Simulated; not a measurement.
# Ta2Ag: one candidate structure, part 3 of 4

Aim: relax Ta2Ag from this start, cadmium chloride type (R-3m, No. 166), and see where it ends.

DFT PBE, scalar-relativistic, plane waves, PAW. The steps go on from the part before.

## 4. Full relaxation

input.yaml reads:

```yaml
crystal:
  lattice:
    - [1.4370617567, 0.8296879921, 7.630370473]
    - [-1.4370617567, 0.8296879921, 7.630370473]
    - [0.0, -1.6593759842, 7.630370473]
  atoms:
    - { symbol: Ta, position: [0.7764809343, 0.7764809343, 0.7764809343] }
    - { symbol: Ta, position: [0.2235190657, 0.2235190657, 0.2235190657] }
    - { symbol: Ag, position: [0.0, 0.0, 0.0] }
basis:
  ecutwfc: 420
kpoints:
  mp_grid: { grid: [18, 18, 18] }
hamiltonian:
  xc: pbe
scf:
  occupations: { method: gaussian, width: 0.1 }
output:
  forces: true
  stress: true
  eigenvalues: true
  write_density: true
  write_potential: true
  elf: true
  volumetric_format: npy
relax:
  adjacent_minimum: "off"
  f_tol: 0.01
  max_steps: 80
  cell: { stress_tol: 0.05 }
```

The run is started by

```
$ dft run input.yaml --threads 1 --pin off --max-ram 2560MiB --backend cpu --events-out ev --progress --plain --runs-dir out
```

Standard output:

```text
Warning: RAYON_NUM_THREADS=1 ignored (pool sized by the plan → 1); use --threads N
basis.fft_grid_basis auto: the FFT boxes are laid along the combinations [[1, -1, 0], [0, 1, 0], [0, -1, 1]] of the cell's own vectors, 2.874, 7.809 and 2.874 Å long. The dense box has 20×54×20 points. Along the cell's own vectors, as sized, it would have 54×54×54, 7.29 times as many. Of the 12 symmetry operations that the crystal satisfies within crystal.symmetry.tolerance (time reversal apart; of a slab, those that keep its plane) the dense box along the cell's own vectors carries 12, and the one as laid loses 8 of those. basis.fft_grid_basis: typed keeps the cell's own vectors: state it where this run's energies or levels are differenced outside the engine with another run's, or held beside a run that keeps those vectors. Those combinations have planes normal to reciprocal vector 3, as the cell's own vectors have. Each planar average written beside output.write_density, output.write_potential has a row for each plane of the box: 20. The volumetric files lie along those combinations, not along the cell's own vectors: a cube or XSF file states them, and fields.json those of NumPy files.
Engine: dft, x86_64-unknown-linux-gnu
Pseudopotentials: kind: paw
Pseudopotential: Ta, paw, valence charge 13, recommended cutoff 420 eV (normal), Ta.paw
Pseudopotential: Ag, paw, valence charge 19, recommended cutoff 420 eV (normal), Ag.paw
Functional definition: PBE
  parameter kappa = 0.804
  parameter beta = 0.06672455060314922
  exchange = pbe_x(kappa = kappa, mu = beta*pi^2/3)
  correlation = pbe_c(beta = beta)
Crystal: 3 atoms, lattice volume = 54.587 Å³
Basis set: ecut = 420 eV, 1075 PW (Γ), FFT grids on a1−a2, a2, −a2+a3, exchange–correlation on 40×108×40 points (8 copies of the dense FFT grid, shifted against one another)
Bands: 27, of which v1, the nominal top of the filled ones, is band 23 counted from 1 (22 counted from 0)
Symmetry: 12 space group operations
Space group: R-3m (ITA 166), of the structure as read, at distance tolerance 3.8e-5 Å
k-points: 580 of 5832
Non-local potential: Ta, projectors of the file, l = 0: 3, l = 1: 2, l = 2: 2, l = 3: 1
Non-local potential: Ag, projectors of the file, l = 0: 3, l = 1: 2, l = 2: 2, l = 3: 1
PAW form: soft (Blöchl's): semilocal exchange-correlation on the pseudo side does not see the compensation charge
PAW one-centre angular grid: Ta, 590 points (default); XC on 64 Gauss nodes
PAW one-centre angular grid: Ag, 590 points (default); XC on 64 Gauss nodes
Initial density: superposition of atomic densities (neutral atoms: chi_scale 0, normalization atom), corrected by the library's trained network
Initial wavefunctions: pseudopotential atomic-orbital guess
Functional: x = pbe(κ = 0.804, μ = 0.2195149727645171), c = pbe(β = 0.06672455060314922)
SCF iter   1: F=—  HF=-27454.261003 eV  |F-HF|=—  |Δ(HF+E_count)|=         —  Δρ=5.41e-3  dr2=3.64e-2  ethr=1.77e-3  ⟨swp⟩=4.8  Hψ=54185  notcnv=0
preconditioner: auto → Kerker (q_TF=auto, 2.642 Å⁻¹)  [metal: Δε(μ)=0.001 eV  Ē_g=5.553 eV  σ=0.100 eV  W_gap=0.01  n_scr=18 (ndim 8)  ℏωp=23.0 eV  f_vac=0.000  D(μ)=2.51/eV (n_scr^D=30)]
SCF iter   2: F=—  HF=-27454.259734 eV  |F-HF|=—  |Δ(HF+E_count)|=   1.27e-3  Δρ=3.48e-3  dr2=1.71e-2  ethr=8.10e-5  ⟨swp⟩=1.6  Hψ=20852  notcnv=0
SCF iter   3: F=—  HF=-27454.257304 eV  |F-HF|=—  |Δ(HF+E_count)|=   2.43e-3  Δρ=4.11e-4  dr2=1.69e-4  ethr=3.79e-5  ⟨swp⟩=2.0  Hψ=19694  notcnv=0
SCF iter   4: F=—  HF=-27454.257286 eV  |F-HF|=—  |Δ(HF+E_count)|=   1.86e-5  Δρ=1.39e-4  dr2=3.92e-5  ethr=3.77e-7  ⟨swp⟩=2.2  Hψ=21432  notcnv=0
SCF iter   5: F=—  HF=-27454.257286 eV  |F-HF|=—  |Δ(HF+E_count)|=   3.11e-7  Δρ=4.00e-5  dr2=1.10e-6  ethr=8.71e-8  ⟨swp⟩=1.8  Hψ=16437  notcnv=0
SCF iter   6: F=—  HF=-27454.257286 eV  |F-HF|=—  |Δ(HF+E_count)|=   2.64e-7  Δρ=1.45e-5  dr2=1.91e-7  ethr=2.22e-10  ⟨swp⟩=10.8  Hψ=109833  notcnv=0
SCF iter   7: F=-27454.257286 eV  HF=-27454.257286 eV  |F-HF|=3.84e-9  |Δ(HF+E_count)|=   3.36e-8  Δρ=3.08e-6  dr2=7.61e-9  ethr=2.22e-10  ⟨swp⟩=8.0  Hψ=90616  notcnv=0
SCF 1 converged in 7 iterations: F = -27454.257286 eV  dr2 = 7.61e-9
relax step   1: F+E_penalty+E_count = -27454.25728582 eV  Δ(F+E_penalty+E_count) = +0.000e0 eV  max|allowed force component| = 1.227e-1 eV/Å  Δτ_max = 0.0000 Å  P = +0.086 GPa  Ω = 54.587 Å³  (7 SCF iters, dr2 threshold 1.00e-7 eV, accepted)
Crystal: 3 atoms, lattice volume = 54.224 Å³
Initial density: handed on by an earlier stage of this run
Initial wavefunctions: those handed on with the density
iter 1 solved again at ethr=6.30e-4 eV; its pass at ethr=3.10e-3 eV (dr2=2.83e-1 eV) is discarded
SCF iter   1: F=—  HF=-27454.226186 eV  |F-HF|=—  |Δ(HF+E_count)|=         —  Δρ=9.37e-3  dr2=2.85e-1  ethr=6.30e-4  ⟨swp⟩=1.0  Hψ=86121  notcnv=0
preconditioner: auto → Kerker (q_TF=auto, 2.645 Å⁻¹)  [metal: Δε(μ)=0.002 eV  Ē_g=5.447 eV  σ=0.100 eV  W_gap=0.01  n_scr=18 (ndim 8)  ℏωp=23.1 eV  f_vac=0.000  D(μ)=2.88/eV (n_scr^D=30)]
SCF iter   2: F=—  HF=-27454.201907 eV  |F-HF|=—  |Δ(HF+E_count)|=   2.43e-2  Δρ=5.74e-3  dr2=1.24e-1  ethr=6.30e-4  ⟨swp⟩=1.0  Hψ=15660  notcnv=0
SCF iter   3: F=—  HF=-27454.184172 eV  |F-HF|=—  |Δ(HF+E_count)|=   1.77e-2  Δρ=8.85e-4  dr2=1.69e-3  ethr=2.76e-4  ⟨swp⟩=2.0  Hψ=21129  notcnv=0
SCF iter   4: F=—  HF=-27454.183946 eV  |F-HF|=—  |Δ(HF+E_count)|=   2.27e-4  Δρ=3.89e-4  dr2=1.44e-4  ethr=3.75e-6  ⟨swp⟩=1.9  Hψ=21234  notcnv=0
SCF iter   5: F=—  HF=-27454.183915 eV  |F-HF|=—  |Δ(HF+E_count)|=   3.03e-5  Δρ=1.05e-4  dr2=1.12e-5  ethr=3.20e-7  ⟨swp⟩=2.2  Hψ=25571  notcnv=0
SCF iter   6: F=—  HF=-27454.183913 eV  |F-HF|=—  |Δ(HF+E_count)|=   2.56e-6  Δρ=2.16e-5  dr2=4.07e-7  ethr=2.50e-8  ⟨swp⟩=2.0  Hψ=20667  notcnv=0
SCF iter   7: F=-27454.183913 eV  HF=-27454.183913 eV  |F-HF|=2.32e-9  |Δ(HF+E_count)|=   1.10e-7  Δρ=4.40e-6  dr2=9.93e-9  ethr=6.67e-10  ⟨swp⟩=9.6  Hψ=101130  notcnv=0
SCF 2 converged in 7 iterations: F = -27454.183913 eV  dr2 = 9.93e-9
relax step   2: F+E_penalty+E_count = -27454.18391255 eV  Δ(F+E_penalty+E_count) = +7.337e-2 eV  max|allowed force component| = 1.193e0 eV/Å  Δτ_max = 0.0610 Å  P = +2.478 GPa  Ω = 54.224 Å³  energy of the carried Pulay correction = +1.330e-4 eV  (7 SCF iters, dr2 threshold 3.00e-7 eV, rejected (line search))
Crystal: 3 atoms, lattice volume = 54.527 Å³
Basis set: ecut = 420 eV, 1069 PW (Γ), FFT grids on a1−a2, a2, −a2+a3, exchange–correlation on 40×108×40 points (8 copies of the dense FFT grid, shifted against one another)
iter 1 solved again at ethr=4.89e-4 eV; its pass at ethr=3.10e-3 eV (dr2=2.20e-1 eV) is discarded
SCF iter   1: F=—  HF=-27454.293145 eV  |F-HF|=—  |Δ(HF+E_count)|=         —  Δρ=8.14e-3  dr2=2.18e-1  ethr=4.89e-4  ⟨swp⟩=1.0  Hψ=78658  notcnv=0
preconditioner: auto → Kerker (q_TF=auto, 2.642 Å⁻¹)  [metal: Δε(μ)=0.003 eV  Ē_g=5.638 eV  σ=0.100 eV  W_gap=0.01  n_scr=18 (ndim 8)  ℏωp=23.0 eV  f_vac=0.000  D(μ)=2.54/eV (n_scr^D=30)]
SCF iter   2: F=—  HF=-27454.273845 eV  |F-HF|=—  |Δ(HF+E_count)|=   1.93e-2  Δρ=4.95e-3  dr2=8.81e-2  ethr=4.83e-4  ⟨swp⟩=1.0  Hψ=15660  notcnv=0
SCF iter   3: F=—  HF=-27454.259949 eV  |F-HF|=—  |Δ(HF+E_count)|=   1.39e-2  Δρ=8.60e-4  dr2=1.61e-3  ethr=1.96e-4  ⟨swp⟩=2.0  Hψ=19031  notcnv=0
SCF iter   4: F=—  HF=-27454.259664 eV  |F-HF|=—  |Δ(HF+E_count)|=   2.86e-4  Δρ=4.15e-4  dr2=1.53e-4  ethr=3.58e-6  ⟨swp⟩=2.2  Hψ=22917  notcnv=0
SCF iter   5: F=—  HF=-27454.259635 eV  |F-HF|=—  |Δ(HF+E_count)|=   2.87e-5  Δρ=1.31e-4  dr2=1.26e-5  ethr=3.39e-7  ⟨swp⟩=2.0  Hψ=21538  notcnv=0
SCF iter   6: F=—  HF=-27454.259640 eV  |F-HF|=—  |Δ(HF+E_count)|=   5.22e-6  Δρ=2.51e-5  dr2=9.93e-7  ethr=2.79e-8  ⟨swp⟩=2.1  Hψ=22544  notcnv=0
SCF iter   7: F=—  HF=-27454.259639 eV  |F-HF|=—  |Δ(HF+E_count)|=   9.49e-7  Δρ=4.67e-6  dr2=1.52e-8  ethr=2.21e-9  ⟨swp⟩=2.1  Hψ=19653  notcnv=0
SCF iter   8: F=—  HF=-27454.259639 eV  |F-HF|=—  |Δ(HF+E_count)|=   3.75e-9  Δρ=1.08e-6  dr2=6.69e-10  ethr=3.37e-11  ⟨swp⟩=2.1  Hψ=23482  notcnv=0
SCF iter   9: F=—  HF=-27454.259639 eV  |F-HF|=—  |Δ(HF+E_count)|=  8.37e-11  Δρ=3.22e-7  dr2=7.67e-11  ethr=1.49e-12  ⟨swp⟩=2.3  Hψ=28062  notcnv=0
SCF iter  10: F=-27454.259639 eV  HF=-27454.259639 eV  |F-HF|=1.09e-11  |Δ(HF+E_count)|=  3.64e-12  Δρ=4.49e-8  dr2=1.16e-12  ethr=1.00e-12  ⟨swp⟩=6.3  Hψ=66830  notcnv=0
SCF 3 converged in 10 iterations: F = -27454.259639 eV  dr2 = 1.16e-12
relax step   3: F+E_penalty+E_count = -27454.25963917 eV  Δ(F+E_penalty+E_count) = -2.353e-3 eV  max|allowed force component| = 8.447e-3 eV/Å  Δτ_max = 0.0052 Å  P = +0.240 GPa  Ω = 54.527 Å³  energy of the carried Pulay correction = +2.194e-5 eV  (10 SCF iters, accepted)
Crystal: 3 atoms, lattice volume = 54.583 Å³
iter 1 solved again at ethr=1.77e-7 eV; its pass at ethr=3.10e-3 eV (dr2=7.97e-5 eV) is discarded
SCF iter   1: F=—  HF=-27454.259744 eV  |F-HF|=—  |Δ(HF+E_count)|=         —  Δρ=2.60e-4  dr2=8.71e-5  ethr=1.77e-7  ⟨swp⟩=2.2  Hψ=74802  notcnv=0
preconditioner: auto → Kerker (q_TF=auto, 2.642 Å⁻¹)  [metal: Δε(μ)=0.001 eV  Ē_g=5.550 eV  σ=0.100 eV  W_gap=0.01  n_scr=18 (ndim 8)  ℏωp=23.0 eV  f_vac=0.000  D(μ)=2.52/eV (n_scr^D=30)]
SCF iter   2: F=—  HF=-27454.259744 eV  |F-HF|=—  |Δ(HF+E_count)|=   5.22e-8  Δρ=1.32e-4  dr2=2.79e-5  ethr=1.77e-7  ⟨swp⟩=1.0  Hψ=15662  notcnv=0
SCF iter   3: F=—  HF=-27454.259738 eV  |F-HF|=—  |Δ(HF+E_count)|=   6.31e-6  Δρ=4.68e-5  dr2=3.52e-6  ethr=6.21e-8  ⟨swp⟩=1.6  Hψ=16488  notcnv=0
iter 4 did not close the SCF: its close was put off for the readings that it lacked (scf_convergence_deferred on its scf_iter line)
SCF iter   4: F=-27454.259737 eV  HF=-27454.259737 eV  |F-HF|=1.47e-7  |Δ(HF+E_count)|=   7.11e-7  Δρ=1.24e-5  dr2=1.91e-7  ethr=7.82e-9  ⟨swp⟩=2.0  Hψ=20078  notcnv=0
iter 5 did not close the SCF: its close was put off for the readings that it lacked (scf_convergence_deferred on its scf_iter line)
SCF iter   5: F=-27454.259737 eV  HF=-27454.259737 eV  |F-HF|=6.04e-9  |Δ(HF+E_count)|=   3.82e-8  Δρ=3.71e-6  dr2=9.69e-9  ethr=4.25e-10  ⟨swp⟩=2.0  Hψ=24955  notcnv=0
SCF iter   6: F=-27454.259737 eV  HF=-27454.259737 eV  |F-HF|=9.53e-10  |Δ(HF+E_count)|=   1.92e-9  Δρ=8.85e-7  dr2=1.10e-9  ethr=2.15e-11  ⟨swp⟩=5.7  Hψ=87971  notcnv=0
SCF 4 converged in 6 iterations: F = -27454.259737 eV  dr2 = 1.10e-9
relax step   4: F+E_penalty+E_count = -27454.25973731 eV  Δ(F+E_penalty+E_count) = -9.814e-5 eV  max|allowed force component| = 8.807e-3 eV/Å  Δτ_max = 0.0009 Å  P = +0.068 GPa  Ω = 54.583 Å³  energy of the carried Pulay correction = +1.471e-6 eV  (6 SCF iters, dr2 threshold 3.00e-7 eV, accepted)
Crystal: 3 atoms, lattice volume = 54.601 Å³
iter 1 solved again at ethr=9.41e-8 eV; its pass at ethr=3.10e-3 eV (dr2=4.23e-5 eV) is discarded
SCF iter   1: F=—  HF=-27454.259737 eV  |F-HF|=—  |Δ(HF+E_count)|=         —  Δρ=9.90e-5  dr2=4.31e-5  ethr=9.41e-8  ⟨swp⟩=2.3  Hψ=73179  notcnv=0
preconditioner: auto → Kerker (q_TF=auto, 2.642 Å⁻¹)  [metal: Δε(μ)=0.000 eV  Ē_g=5.547 eV  σ=0.100 eV  W_gap=0.00  n_scr=18 (ndim 8)  ℏωp=23.0 eV  f_vac=0.000  D(μ)=2.52/eV (n_scr^D=30)]
SCF iter   2: F=—  HF=-27454.259756 eV  |F-HF|=—  |Δ(HF+E_count)|=   1.86e-5  Δρ=5.91e-5  dr2=1.87e-5  ethr=9.41e-8  ⟨swp⟩=1.0  Hψ=15660  notcnv=0
SCF iter   3: F=—  HF=-27454.259744 eV  |F-HF|=—  |Δ(HF+E_count)|=   1.25e-5  Δρ=1.50e-5  dr2=6.41e-7  ethr=4.16e-8  ⟨swp⟩=1.9  Hψ=16636  notcnv=0
SCF iter   4: F=—  HF=-27454.259743 eV  |F-HF|=—  |Δ(HF+E_count)|=   1.18e-7  Δρ=6.91e-6  dr2=5.39e-8  ethr=1.42e-9  ⟨swp⟩=2.1  Hψ=20842  notcnv=0
iter 5 did not close the SCF: its close was put off for the readings that it lacked (scf_convergence_deferred on its scf_iter line)
SCF iter   5: F=-27454.259743 eV  HF=-27454.259743 eV  |F-HF|=5.06e-9  |Δ(HF+E_count)|=   1.03e-8  Δρ=2.14e-6  dr2=6.44e-9  ethr=1.20e-10  ⟨swp⟩=2.0  Hψ=26666  notcnv=0
SCF iter   6: F=-27454.259743 eV  HF=-27454.259743 eV  |F-HF|=1.75e-10  |Δ(HF+E_count)|=   1.14e-9  Δρ=5.83e-7  dr2=2.32e-10  ethr=1.43e-11  ⟨swp⟩=5.8  Hψ=85792  notcnv=0
SCF 5 converged in 6 iterations: F = -27454.259743 eV  dr2 = 2.32e-10
relax step   5: F+E_penalty+E_count = -27454.25974345 eV  Δ(F+E_penalty+E_count) = -6.140e-6 eV  max|allowed force component| = 6.152e-4 eV/Å  Δτ_max = 0.0005 Å  P = -0.001 GPa  Ω = 54.601 Å³  energy of the carried Pulay correction = -5.123e-6 eV  (6 SCF iters, dr2 threshold 2.31e-8 eV, accepted)
Initial wavefunctions: pseudopotential atomic-orbital guess (no wavefunctions were taken with the density)
iter 1 solved again at ethr=3.95e-8 eV; its pass at ethr=3.10e-3 eV (dr2=1.78e-5 eV) is discarded
SCF iter   1: F=—  HF=-27454.259725 eV  |F-HF|=—  |Δ(HF+E_count)|=         —  Δρ=5.44e-5  dr2=4.27e-8  ethr=3.95e-8  ⟨swp⟩=4.1  Hψ=98517  notcnv=0
preconditioner: auto → Kerker (q_TF=auto, 2.642 Å⁻¹)  [metal: Δε(μ)=0.002 eV  Ē_g=5.545 eV  σ=0.100 eV  W_gap=0.01  n_scr=18 (ndim 8)  ℏωp=23.0 eV  f_vac=0.000  D(μ)=2.52/eV (n_scr^D=30)]
SCF iter   2: F=—  HF=-27454.259740 eV  |F-HF|=—  |Δ(HF+E_count)|=   1.41e-5  Δρ=2.77e-5  dr2=1.11e-8  ethr=9.48e-11  ⟨swp⟩=2.3  Hψ=26697  notcnv=0
SCF iter   3: F=—  HF=-27454.259741 eV  |F-HF|=—  |Δ(HF+E_count)|=   9.97e-7  Δρ=5.07e-7  dr2=7.57e-11  ethr=2.46e-11  ⟨swp⟩=2.3  Hψ=27601  notcnv=0
iter 4 did not close the SCF: its close was put off for the readings that it lacked (scf_convergence_deferred on its scf_iter line)
SCF iter   4: F=-27454.259741 eV  HF=-27454.259741 eV  |F-HF|=3.64e-12  |Δ(HF+E_count)|=  7.64e-11  Δρ=2.06e-7  dr2=2.17e-11  ethr=1.00e-12  ⟨swp⟩=1.0  Hψ=15660  notcnv=0
iter 5 did not close the SCF: its close was put off for the readings that it lacked (scf_convergence_deferred on its scf_iter line)
SCF iter   5: F=-27454.259741 eV  HF=-27454.259741 eV  |F-HF|=1.09e-11  |Δ(HF+E_count)|=  1.09e-11  Δρ=3.58e-8  dr2=1.61e-12  ethr=1.00e-12  ⟨swp⟩=1.0  Hψ=15660  notcnv=0
iter 6 did not close the SCF: its close was put off for the readings that it lacked (scf_convergence_deferred on its scf_iter line)
SCF iter   6: F=-27454.259741 eV  HF=-27454.259741 eV  |F-HF|=0.00e0  |Δ(HF+E_count)|=  7.28e-12  Δρ=1.86e-8  dr2=1.70e-13  ethr=1.00e-12  ⟨swp⟩=1.0  Hψ=15660  notcnv=0
iter 7 did not close the SCF: its close was put off for the readings that it lacked (scf_convergence_deferred on its scf_iter line)
SCF iter   7: F=-27454.259741 eV  HF=-27454.259741 eV  |F-HF|=1.09e-11  |Δ(HF+E_count)|=  1.82e-11  Δρ=7.16e-9  dr2=4.18e-14  ethr=1.00e-12  ⟨swp⟩=1.0  Hψ=15660  notcnv=0
SCF iter   8: F=-27454.259741 eV  HF=-27454.259741 eV  |F-HF|=1.46e-11  |Δ(HF+E_count)|=  7.28e-12  Δρ=1.49e-9  dr2=1.73e-15  ethr=1.00e-12  ⟨swp⟩=3.0  Hψ=49285  notcnv=0
SCF 6 converged in 8 iterations: F = -27454.259741 eV  dr2 = 1.73e-15
relax step   6: F+E_penalty+E_count = -27454.25974053 eV  Δ(F+E_penalty+E_count) = +2.914e-6 eV  max|allowed force component| = 6.341e-4 eV/Å  Δτ_max = 0.0000 Å  P = -0.000 GPa  Ω = 54.601 Å³  stress off target by 2.67e-3 GPa  SCF on the basis re-selected at this cell (its energy is not comparable with the rows above)  (8 SCF iters)
basis re-selected at this cell: Δ(F+E_penalty+E_count) = +2.914e-6 eV, ΔP = +0.000 GPa vs the last step (what re-selecting the basis moved, of the pressure what is left beyond the Pulay correction that the steps carried, after the strain that the cell walked since its last selection, with what the two solves' SCF thresholds leave and, on support functions, any second-order correction that the steps lacked; it is no measure of the basis error at this ecutwfc). This SCF's stress stands 2.67e-3 GPa from its target on what of the cell is left free (relax.cell.stress_tol is 5.00e-2 GPa) and its largest allowed force component is 6.34e-4 eV/Å (relax.f_tol is 1.00e-2 eV/Å): within both
SCF converged after 8 iterations
Free energy (F): -27454.259741 eV
Harris-Foulkes:  -27454.259741 eV  (|F-HF|=1.46e-11)
Internal energy: -27454.247133 eV  (E = F + TS)
E sigma→0 (E₀):  -27454.253437 eV
Entropy (-TS):   -0.012608 eV (-4.203 meV/atom)
Fermi energy:    18.010515 eV
--- Per-component energies (eV) ---
  E_band       = -463.120370
  E_kinetic    = 1256.409140
  E_local      = -3830.624715  (includes V_loc(G=0)·N_el)
  E_nonlocal   = 107.659880
  E_hartree    = 1640.020996
  E_xc         = -621.403022
  E_vxc        = -642.548074  (∫ρ·V_xc dr)
  E_paw        = -20693.148909  (= ΣΔE_a)
  E_vpaw       = -634.059215  (= ΣTr[D̂ρ^β])
  E_aug_tail   = 0.000622  (compensation charges beyond the density's cutoff)
  E_ewald      = -5313.161126
  E_smearing   = -0.012608  (= −TS)
  E_closure    = 0.000000  (closes the sum)
  Σ components = -27454.259741   (vs F -27454.259741, Δ=0.00e0)
--- Forces (eV/Å), atoms counted from 1 ---
  atom   1  Ta    -0.00000000     0.00000000    -0.00063406
  atom   2  Ta     0.00000000    -0.00000000     0.00063406
  atom   3  Ag     0.00000000     0.00000000     0.00000000
  max |Σ_I F_I| component: 1.73e-18 eV/Å
--- Stress (GPa, compression-positive) ---
        0.000619       0.000000       0.000000
        0.000000       0.000619      -0.000000
        0.000000      -0.000000      -0.002666
  P = ⅓ Tr σ = -0.0005 GPa (-0.005 kbar)
--- Band table (eV; the first three rows and the last of 580) ---
  k-point 0: bands = ["-74.3421", "-49.6240", "-49.5936", "-37.8398", "-37.7136", "-37.7136", "-16.4556", "-16.0375", "-15.5676", "-15.5676", "-15.5264", "-15.5264", "9.8957", "11.6718", "12.3825", "13.1279", "13.1279", "14.0093", "14.0093", "14.1145", "16.6733", "17.1617", "18.7076", "18.7076", "19.0146", "19.0146", "21.7732"]
  k-point 1: bands = ["-74.3417", "-49.6211", "-49.5911", "-37.8393", "-37.7175", "-37.7146", "-16.4483", "-16.0364", "-15.6009", "-15.5761", "-15.5605", "-15.5334", "10.0065", "11.7401", "12.4867", "13.1005", "13.1720", "13.9460", "13.9992", "14.1362", "16.7456", "17.1643", "18.5793", "18.8201", "18.8973", "19.1205", "21.6648"]
  k-point 2: bands = ["-74.3407", "-49.6126", "-49.5838", "-37.8380", "-37.7285", "-37.7174", "-16.4272", "-16.0343", "-15.6952", "-15.6574", "-15.6003", "-15.5536", "10.3276", "11.9258", "12.7371", "13.0326", "13.3007", "13.8389", "13.9700", "14.2006", "16.8891", "17.1864", "18.2514", "18.6076", "19.1514", "19.4302", "21.4244"]
  k-point 579: bands = ["-74.3421", "-49.6241", "-49.5936", "-37.8398", "-37.7136", "-37.7136", "-16.4523", "-16.0411", "-15.5675", "-15.5675", "-15.5265", "-15.5265", "10.6824", "10.8165", "11.8991", "13.1292", "13.1292", "14.0063", "14.0063", "14.4260", "16.9280", "17.5856", "18.7857", "18.7857", "18.9593", "18.9593", "21.6367"]
--- Relaxed structure (5 steps of the walk, 4 accepted, 1 SCFs on fresh bases) ---
  F+E_penalty+E_count = -27454.25974053 eV   max|allowed force component| = 6.341e-4 eV/Å   (the final SCF, on the basis selected at the relaxed cell)
  cell:  # Å, volume = 54.6007 Å³
    - [1.4409217395544556, 0.8319165542129481, 7.591492254065989]
    - [-1.4409217395544556, 0.8319165542129481, 7.591492254065989]
    - [-4.589844179275554e-34, -1.6638331084258962, 7.591492254065989]
  atoms:
    - { symbol: Ta, position: [0.7767261467587081, 0.7767261467587081, 0.7767261467587081] }
    - { symbol: Ta, position: [0.22327385324129195, 0.22327385324129195, 0.22327385324129195] }
    - { symbol: Ag, position: [1.2630255212924817e-20, 1.2630255212924862e-20, 1.2630255212924865e-20] }
```

It took 6.7 min on 1 thread of Intel Xeon Platinum 8259CL at 2.50GHz (Skylake/Cascade Lake), shared host; peak memory 0.93 GiB.

The steps of the relaxation:

| step | E - E(step 1) (eV/cell) | largest force component (eV/Å) | pressure (GPa) | volume (Å³) |
| --- | --- | --- | --- | --- |
| 1 | 0.0000 | 0.1227 | 0.09 | 54.59 |
| 2 | 0.0734 | 1.1925 | 2.48 | 54.22 |
| 3 | -0.0024 | 0.0084 | 0.24 | 54.53 |
| 4 | -0.0025 | 0.0088 | 0.07 | 54.58 |
| 5 | -0.0025 | 0.0006 | 0.00 | 54.60 |
| 6 | -0.0025 | 0.0006 | 0.00 | 54.60 |

Step 1 is the start. Step 6 repeats the geometry before it on a plane-wave basis chosen anew for that cell, so its energy need not be comparable with the rows above. Step 2 was tried and not accepted.

Lengths and angles in the start's conventional setting:

|  | before | after | change |
| --- | --- | --- | --- |
| a (Å) | 2.874 | 2.882 | +0.3 % |
| b (Å) | 2.874 | 2.882 | +0.3 % |
| c (Å) | 22.891 | 22.774 | -0.5 % |
| volume (Å³/atom) | 18.20 | 18.20 | 0.0 % |
| shortest distance (Å) | 2.874 | 2.882 | +0.3 % |
| space group (0.01 Å) | R-3m | R-3m | same |

Forces and stress were held to the start's 12 operations: a distortion of lower symmetry was not tested.

The maps below are laid out on this run's own conventional cell (a, b, c = 2.882, 2.882, 22.774 Å).

Density in a lattice plane of the grid's cell (edges 2.88 and 22.77 Å, at 0.000 of the third edge), which holds Ta and Ag.

Ten even steps from '0' (0.15 e/Å³) to '9' (21.11 e/Å³):
```
000000
000000
000000
110001
100000
000000
000000
000000
000000
000000
000000
000000
000000
000000
100000
110001
000000
000000
000000
940004
```
Columns run along the first of these edges and rows up along the second, over one cell in 6 and 20 even steps from the bottom left corner. Atoms in the plane (fractional): Ta at (0.00, 0.78), Ta at (0.00, 0.22), Ag at (0.00, 0.00).

ELF in the same plane.

Ten even steps from '0' (0.16) to '9' (0.87):
```
011111
522422
641014
760206
860206
110001
001210
320002
522522
332223
522522
320002
001210
110001
860206
760206
641014
522422
011111
961016
```
Columns run along the first of these edges and rows up along the second, over one cell in 6 and 20 even steps from the bottom left corner. Atoms in the plane (fractional): Ta at (0.00, 0.78), Ta at (0.00, 0.22), Ag at (0.00, 0.00).

Both are smooth fields of the valence electrons: close to the nuclei they are not physical.

Maxima of ELF outside the ion cores: 0.66 between the atoms, 1.8 Å from Ta.

(Part 3 of 4 ends here.)
